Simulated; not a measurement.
**ScBr2: further runs on a relaxed guess**

The task, for ScBr2: repeat the electronic structure at other levels of theory.

Program: an electronic-structure code. Level of theory: DFT PBE, scalar-relativistic, plane waves, PAW, unless a step names another level. These are calculated values, not measurements.

1 further run of the same task is left out (it didn't finish).

## 1. The system as given

It takes space group Pmma (No. 51, orthorhombic). The conventional cell has a = 6.304 Å, b = 3.968 Å, c = 32.283 Å, α = 90.00°, β = 90.00°, γ = 90.00°. Sc (site symmetry 2/m) is surrounded by 6 Br at 2.66 to 2.81 Å. Br (site symmetry mm2) has 2 Sc at 2.66 Å as nearest neighbours. Br (site symmetry mm2) has 4 Sc at 2.81 Å as nearest neighbours.

Structure file:

```xyz
6
Lattice="3.9685 0.0000 0.0000 0.0000 6.3041 0.0000 0.0000 0.0000 32.2830" Properties=species:S:1:pos:R:3 pbc="T T F"
Sc    0.0000    0.0000    9.5000
Sc    0.0000    3.1521    9.5000
Br    0.0000    4.7281    7.3633
Br    1.9842    4.7281   10.7245
Br    0.0000    1.5760   11.6367
Br    1.9842    1.5760    8.2755
```

The cell was relaxed beforehand at this level, from a generated guess; it needn't be the stable form of this composition. At a tolerance of 0.05 Å it has layer group pmma (No. 41); it has 4.17 Å²/atom, an uncorrected energy of -1.48 eV/atom over the elements and, on its mesh, gap none (metal).

Only a and b are periodic; c spans vacuum, so the box's volume, pressure and space group aren't properties of the sheet.

## 2. Level of theory: r2SCAN

The input, input.yaml:

```yaml
crystal:
  lattice:
    - [3.968468, 0.0, 0.0]
    - [0.0, 6.304112, 0.0]
    - [0.0, 0.0, 32.282954]
  atoms:
    - { symbol: Sc, position: [0.0, 0.0, 0.2942728333] }
    - { symbol: Sc, position: [0.0, 0.5, 0.2942728333] }
    - { symbol: Br, position: [0.0, 0.75, 0.2280868333] }
    - { symbol: Br, position: [0.5, 0.75, 0.3322023333] }
    - { symbol: Br, position: [0.0, 0.25, 0.3604588333] }
    - { symbol: Br, position: [0.5, 0.25, 0.2563433333] }
  periodic: [true, true, false]
basis:
  ecutwfc: 500
kpoints:
  mp_grid: { grid: [10, 6, 1] }
  band_path:
    path:
      - [0.0, 0.0, 0.0]
      - [0.0, 0.5, 0.0]
      - [-0.5, 0.5, 0.0]
      - [-0.5, 0.0, 0.0]
      - [0.0, 0.0, 0.0]
    npoints: 14
hamiltonian:
  xc: r2scan
scf:
  occupations: { method: gaussian, width: 0.1 }
  n_extra_bands: 15
output:
  forces: true
  stress: true
  eigenvalues: true
  populations: true
  dos: { projected: true, de: 0.02, nscf_kmesh: { grid: [12, 8, 1] } }
  bader: true
  write_density: true
  write_potential: true
  elf: true
  volumetric_format: npy
```

Run with:

```bash
dft run input.yaml --threads 4 --pin off --max-ram 8192MiB --backend cpu --events-out ev --progress --plain --runs-dir out
```

Output:

```text
Warning: RAYON_NUM_THREADS=4 ignored (pool sized by the plan → 4); use --threads N
scf.n_extra_bands = 15 over 25 filled bands (N_el = 50.0): the run solves 40 bands
Engine: dft, aarch64-unknown-linux-gnu
Pseudopotentials: kind: paw
Pseudopotential: Sc, paw, valence charge 11, recommended cutoff 500 eV (meta_gga), Sc.paw
Pseudopotential: Br, paw, valence charge 7, recommended cutoff 500 eV (meta_gga), Br.paw
Functional definition: r2SCAN
  parameter k0 = 0.174
  parameter k1 = 0.065
  parameter a1 = 4.9479
  exchange = r2scan_x(k0 = k0, k1 = k1, a1 = a1)
  correlation = r2scan_c
Crystal: 6 atoms, lattice volume = 807.644 Å³
Basis set: ecut = 500 eV, 20549 PW (Γ), exchange–correlation on 120×192×960 points (64 copies of the dense FFT grid, shifted against one another)
Bands: 40, of which v1, the nominal top of the filled ones, is band 25 counted from 1 (24 counted from 0)
Symmetry: 8 space group operations
Space group: Pmma (ITA 51), of the structure as read, at distance tolerance 9.3e-5 Å
k-points: 24 of 60
Non-local potential: Sc, projectors of the file, l = 0: 3, l = 1: 2, l = 2: 3, l = 3: 1
Non-local potential: Br, projectors of the file, l = 0: 2, l = 1: 2, l = 2: 2
PAW form: soft (Blöchl's): semilocal exchange-correlation on the pseudo side does not see the compensation charge
PAW frozen core: Sc, regenerated for the run's functional (the file was generated under x = pbe(κ = 0.804, μ = 0.2195149727645171), c = pbe(β = 0.06672455060314922))
PAW frozen core: Br, regenerated for the run's functional (the file was generated under x = pbe(κ = 0.804, μ = 0.2195149727645171), c = pbe(β = 0.06672455060314922))
PAW one-centre angular grid: Sc, 590 points (default); XC on 160 Gauss nodes
PAW one-centre angular grid: Br, 302 points (default); XC on 160 Gauss nodes
Initial density: superposition of atomic densities (neutral atoms: chi_scale 0, normalization atom), corrected by the library's trained network
Initial wavefunctions: pseudopotential atomic-orbital guess
Functional: x = r2scan, c = r2scan; τ floored in thin density (d = 2e-4 eV/Å³)
SCF iter   1: F=—  HF=-15462.582278 eV  |F-HF|=—  |Δ(HF+E_count)|=         —  Δρ=4.19e-3  dr2=2.33e-1  dr2_τ=3.44e-2  ethr=1.77e-3  ⟨swp⟩=13.7  Hψ=7226  notcnv=0  defer=18
preconditioner: auto → LDOS  [metal: Δε(μ)=0.018 eV  Ē_g=8.037 eV  σ=0.100 eV  W_gap=0.10  n_scr=60 (ndim 8)  ℏωp=6.7 eV  f_vac=0.770  D(μ)=2.14/eV (n_scr^D=6)  β→1.0]
SCF iter   2: F=—  HF=-15462.673387 eV  |F-HF|=—  |Δ(HF+E_count)|=   9.11e-2  Δρ=2.53e-3  dr2=1.20e-1  dr2_τ=6.06e-3  ethr=4.67e-4  ⟨swp⟩=3.1  Hψ=2125  notcnv=0  defer=140
SCF iter   3: F=—  HF=-15462.650821 eV  |F-HF|=—  |Δ(HF+E_count)|=   2.26e-2  Δρ=8.01e-4  dr2=1.71e-2  dr2_τ=3.76e-4  ethr=2.39e-4  ⟨swp⟩=2.9  Hψ=1575  notcnv=0  defer=140
SCF iter   4: F=—  HF=-15462.647784 eV  |F-HF|=—  |Δ(HF+E_count)|=   3.04e-3  Δρ=2.88e-4  dr2=9.61e-4  dr2_τ=1.82e-5  ethr=3.41e-5  ⟨swp⟩=2.7  Hψ=1623  notcnv=0  defer=139
SCF iter   5: F=—  HF=-15462.647793 eV  |F-HF|=—  |Δ(HF+E_count)|=   9.15e-6  Δρ=9.27e-5  dr2=7.75e-5  dr2_τ=3.54e-6  ethr=1.92e-6  ⟨swp⟩=3.4  Hψ=1763  notcnv=0  defer=139
SCF iter   6: F=—  HF=-15462.647783 eV  |F-HF|=—  |Δ(HF+E_count)|=   1.06e-5  Δρ=3.05e-5  dr2=5.36e-6  dr2_τ=2.78e-7  ethr=1.55e-7  ⟨swp⟩=2.9  Hψ=1524  notcnv=0  defer=139
SCF iter   7: F=—  HF=-15462.647790 eV  |F-HF|=—  |Δ(HF+E_count)|=   6.98e-6  Δρ=6.11e-6  dr2=2.87e-7  dr2_τ=2.06e-8  ethr=1.07e-8  ⟨swp⟩=2.8  Hψ=1616  notcnv=0  defer=139
SCF iter   8: F=-15462.647790 eV  HF=-15462.647790 eV  |F-HF|=2.70e-8  |Δ(HF+E_count)|=   3.20e-7  Δρ=1.89e-6  dr2=2.99e-8  dr2_τ=1.46e-9  ethr=2.00e-10  ⟨swp⟩=34.4  Hψ=10987  notcnv=0
the search or the solves at the SCF's close seem to have found levels that the self-consistency loop had missed (the run counts 1). By its estimate they hold under 1e-12 electrons; where the run keeps them, the occupations were computed again with them
SCF 1 converged in 8 iterations: F = -15462.647790 eV  dr2 = 2.99e-8
NSCF: frozen V_eff on 57 k-points
NSCF: frozen V_eff on 35 k-points
WARN: The output density's exchange-correlation potential varies sharply where the density is thin. Do not read a vacuum level from v_tot or v_xc, or from such a field of the output density. On a cell that repeats whose density bears no net charge and no dipole along the vacuum's axis use v_es (v_loc + v_h of the components); under efield.dipole_correction with no amplitude use v_es + v_field, which holds any external_charges[].barrier, or the levels of the report's work_function block, which leave it out; under a non-zero efield.amplitude the vacuum is tilted and has no level; on a cell that repeats and bears such a dipole with no correction it is tilted too, and efield.dipole_correction with no amplitude gives each side of its ramp a level where efield: is served; in a cell that repeats whose density bears a net charge (total_charge, or a fill off its count) it is curved and has none; of a slab under crystal.periodic whose density bears no net charge use v_es, which has a level on each side, short of where the two are joined; of another it falls or rises all the way out and has none; of a slab beside external_charges read slab_vacuum_level instead, which it has where they leave it neutral. The grid or the basis barely resolves most such structure, and the values can differ between equally converged runs; as a rule a tighter scf.convergence.dr2_threshold does not remove it. Where the density itself ripples (under the LDA too) a higher basis.ecutwfc lessens it. The files hold the spikes' plane waves up to the density's cutoff. Files: v_tot_of_output_density and the like, and their columns of v_z.tsv (output.write_potential); v_xc_of_output_density and the like, and their columns of v_comp_z.tsv (output.write_potential_components). Measured: with its Gaussian average of σ = 0.25 Å subtracted twice, the exchange-correlation potential is over 0.1 eV at 4845 of the grid points where the equally averaged density (valence and model cores) is under 1e-3 e/Å³, and 0.195 eV at the most among them, at an averaged density of 6.7e-10 e/Å³. The input density's (outcome.potential() and, of a run that writes arrays, v_tot and v_xc) is over 0.1 eV, so measured, at 185 points of its own thin density, 0.290 eV at the most. See output.write_potential in the manual, Limitations
SCF converged after 8 iterations
Free energy (F): -15462.647790 eV
Harris-Foulkes:  -15462.647790 eV  (|F-HF|=2.70e-8)
Internal energy: -15462.637493 eV  (E = F + TS)
E sigma→0 (E₀):  -15462.642642 eV
Entropy (-TS):   -0.010297 eV (-1.716 meV/atom)
Fermi energy:    -3.518490 eV
--- Per-component energies (eV) ---
  E_band       = -1043.533658
  E_kinetic    = 1062.681093
  E_local      = -61175.165019  (includes V_loc(G=0)·N_el)
  E_nonlocal   = 445.839519
  E_hartree    = 29807.114221
  E_xc         = -1206.237467
  E_vxc        = -745.728248  (∫ρ·V_xc dr)
  E_paw        = -11010.255790  (= ΣΔE_a)
  E_vpaw       = -287.809235  (= ΣTr[D̂ρ^β])
  E_aug_tail   = 0.000009  (compensation charges beyond the density's cutoff)
  E_vtau       = 42.413413  (kinetic-family band-sum trace: ∫τ·v_τ [+ j·A + Jᵃ·Aᵃ] dr)
  E_ewald      = 26614.495699
  E_core_change = -1.109759  (= ΣΔE_core)
  E_smearing   = -0.010297  (= −TS)
  E_closure    = -0.000000  (closes the sum)
  Σ components = -15462.647790   (vs F -15462.647790, Δ=0.00e0)
--- Forces (eV/Å), atoms counted from 1 ---
  atom   1  Sc     0.00000000     0.00000000     0.00000000
  atom   2  Sc    -0.00000000     0.00000000     0.00000000
  atom   3  Br    -0.00000000     0.00000000     0.08178976
  atom   4  Br     0.00000000    -0.00000000    -0.08794925
  atom   5  Br     0.00000000    -0.00000000    -0.08178976
  atom   6  Br    -0.00000000     0.00000000     0.08794925
  max |Σ_I F_I| component: 5.47e-29 eV/Å
--- 2D stress c σ (N/m, compression-positive) ---
       -0.318668       0.000000       0.000000
        0.000000      -0.546838       0.000000
        0.000000       0.000000       0.000000
  P = ½ c Tr σ = -0.4328 N/m
--- Band table (eV; the first three rows and the last of 24) ---
  k-point 0: bands = ["-56.7439", "-56.7108", "-34.5644", "-34.5479", "-34.5278", "-34.4904", "-34.3620", "-34.0205", "-22.2550", "-21.9192", "-20.8746", "-20.7600", "-11.1014", "-10.5154", "-9.9495", "-9.9052", "-9.5604", "-9.3899", "-9.0823", "-8.6972", "-8.4818", "-7.9283", "-7.7253", "-7.3568", "-5.2211", "-3.4941", "-3.1960", "-3.0062", "-2.7973", "-2.2078", "-1.9446 (-1.9446°)", "-1.5000 (-1.5000°)", "-1.2828 (-1.2828°)", "-1.1382 (-1.1382°)", "-0.9256 (-0.9256°)", "-0.7817 (-0.7817°)", "-0.1176 (-0.1291°)", "0.2827", "0.3542", "0.7619"]
  k-point 1: bands = ["-56.7417", "-56.7130", "-34.5620", "-34.5437", "-34.5302", "-34.4941", "-34.3400", "-34.0441", "-22.2290", "-21.9369", "-20.8731", "-20.7756", "-10.9931", "-10.5573", "-9.9103", "-9.7883", "-9.6603", "-9.4231", "-9.0409", "-8.8170", "-8.3476", "-8.1386", "-7.7128", "-7.4029", "-5.0543", "-3.3912", "-3.1325", "-3.0768", "-2.7776", "-2.0956", "-2.0129", "-1.8646 (-1.8646°)", "-1.4107 (-1.4106°)", "-1.4074 (-1.4074°)", "-0.8393 (-0.8393°)", "-0.4161 (-0.4160°)", "0.0369 (0.0178°)", "0.3686", "0.4224", "0.7904"]
  k-point 2: bands = ["-56.7357", "-56.7191", "-34.5553", "-34.5370", "-34.5328", "-34.5043", "-34.2792", "-34.1082", "-22.1597", "-21.9895", "-20.8655", "-20.8113", "-10.7460", "-10.5966", "-9.8032", "-9.7803", "-9.5611", "-9.5190", "-9.1036", "-9.0034", "-8.4133", "-8.2509", "-7.6739", "-7.5052", "-4.6161", "-3.4729", "-3.1623", "-2.8012", "-2.7168", "-2.4652", "-2.1389", "-1.9676", "-1.7323", "-1.7152", "-0.4447 (-0.4447°)", "-0.0365 (-0.0366°)", "0.3939 (0.3669°)", "0.5475", "0.5559", "1.0138"]
  k-point 23: bands = ["-56.7257", "-56.7257", "-34.5857", "-34.5857", "-34.5137", "-34.5137", "-34.1855", "-34.1855", "-21.9257", "-21.9257", "-20.7219", "-20.7219", "-11.1036", "-11.1036", "-10.4818", "-10.4818", "-9.4253", "-9.4253", "-8.9307", "-8.9307", "-8.5049", "-8.5049", "-8.2966", "-8.2966", "-3.2405", "-3.2405", "-3.1392", "-3.1392", "-2.4928", "-2.4928", "-1.5633", "-1.5633", "-1.5379", "-1.5379", "0.1892", "0.1892", "0.3098", "0.3098", "2.3082", "2.3082"]
  ° read free of the cell's end (the report's vacuum.weakly_bound_levels)
--- Löwdin populations: 6 sites ---
  site symbol       q [e]
     0     Sc     10.3548
     1     Sc     10.3548
     2     Br      7.3210
     3     Br      7.2060
     4     Br      7.3210
     5     Br      7.2060
  spilling = 0.004728 (of n_electrons = 50.000000)
--- Bader charges: 6 sites ---
  site symbol  charge [e]  shift [e]
     0     Sc      1.5044     0.0004
     1     Sc      1.5044     0.0004
     2     Br     -0.7069     0.0002
     3     Br     -0.7975     0.0002
     4     Br     -0.7069     0.0002
     5     Br     -0.7976     0.0002
  estimated error of the sums over rays = 4.0e-4 e
```

Run time: 2.2 min. Hardware: 4 threads of Arm Neoverse V1, shared host; peak memory 3 GiB.

Site by site:

```
atom  Löwdin electrons  Bader charge (e)  Bader volume (Å³)
 Sc1             10.35             +1.50               12.3
 Sc2             10.35             +1.50               12.3
 Br3              7.32             -0.71               38.6
 Br4              7.21             -0.80               34.5
 Br5              7.32             -0.71               38.6
 Br6              7.21             -0.80               34.5
```

The Löwdin counts miss 0.24 of the 50 electrons, which the atomic orbitals do not span, so they are no charges.

bands.tsv at the labelled points (eV, zero at the Fermi level; the bands nearest the Fermi level):

```tsv
point	band 22	band 23	band 24	band 25	band 26	band 27	band 28	band 29
Γ	-4.41	-4.21	-3.84	-1.70	0.02	0.32	0.51	0.72
X	-4.81	-4.09	-4.09	-0.50	-0.50	0.64	0.64	0.86
S	-4.99	-4.78	-4.78	0.28	0.28	0.38	0.38	1.03
Y	-4.98	-4.94	-4.89	-0.97	0.22	0.69	0.82	1.06
Γ	-4.41	-4.21	-3.84	-1.70	0.02	0.32	0.51	0.72
```

Counts of states by energy window (eV from the Fermi level), total and by projection:

```
from  to  total  Sc 3d  Br 4p
  -7  -6   7.31   0.60   6.51
  -6  -5   6.13   0.65   5.32
  -5  -4   7.01   0.26   6.66
  -4  -3   0.31   0.00   0.30
  -3  -2   0.00   0.00   0.00
  -2  -1   0.47   0.43   0.02
  -1   0   1.49   1.33   0.09
   0   1   7.96   7.09   0.53
   1   2   6.41   5.20   0.51
   2   3   4.06   2.96   0.60
   3   4   3.38   0.17   0.23
```

The solved bands begin to run out at 4.3 eV, so nothing above is shown.

Below -7 eV lie 27 or so more states.

Density in a lattice plane of the grid's cell (edges 6.30 and 32.28 Å, at 0.000 of the third edge), which holds Sc and Br.

Ten even steps from ' ' (0.00 e/Å³) to '@' (7.12 e/Å³):
```
            
            
            
            
            
            
            
            
            
            
            
            
  ....      
@@    @@    
        ....
            
            
            
            
            
```
Columns run along the first of these edges and rows up along the second, over one cell in 6 and 20 even steps from the bottom left corner. Atoms in the plane (fractional): Sc at (0.00, 0.29), Sc at (0.50, 0.29), Br at (0.75, 0.23), Br at (0.25, 0.36).

ELF in the same plane.

Ten even steps from '0' (0.00) to '9' (0.87):
```
000000
000000
000000
000000
000000
000000
000000
000000
000000
000000
000000
288200
477400
233244
100199
300399
000000
000000
000000
000000
```
Columns run along the first of these edges and rows up along the second, over one cell in 6 and 20 even steps from the bottom left corner. Atoms in the plane (fractional): Sc at (0.00, 0.29), Sc at (0.50, 0.29), Br at (0.75, 0.23), Br at (0.25, 0.36).

Both are smooth fields of the valence electrons: close to the nuclei they are not physical.

The highest ELF values outside the cores: 0.91 in the shell around Br, 0.8 Å from Br; 0.90 beside Br, off the lines to its neighbours, 0.9 Å from Br; 0.47 on the Sc–Sc line, 1.6 Å from Sc.

[end of part 1 of 2]
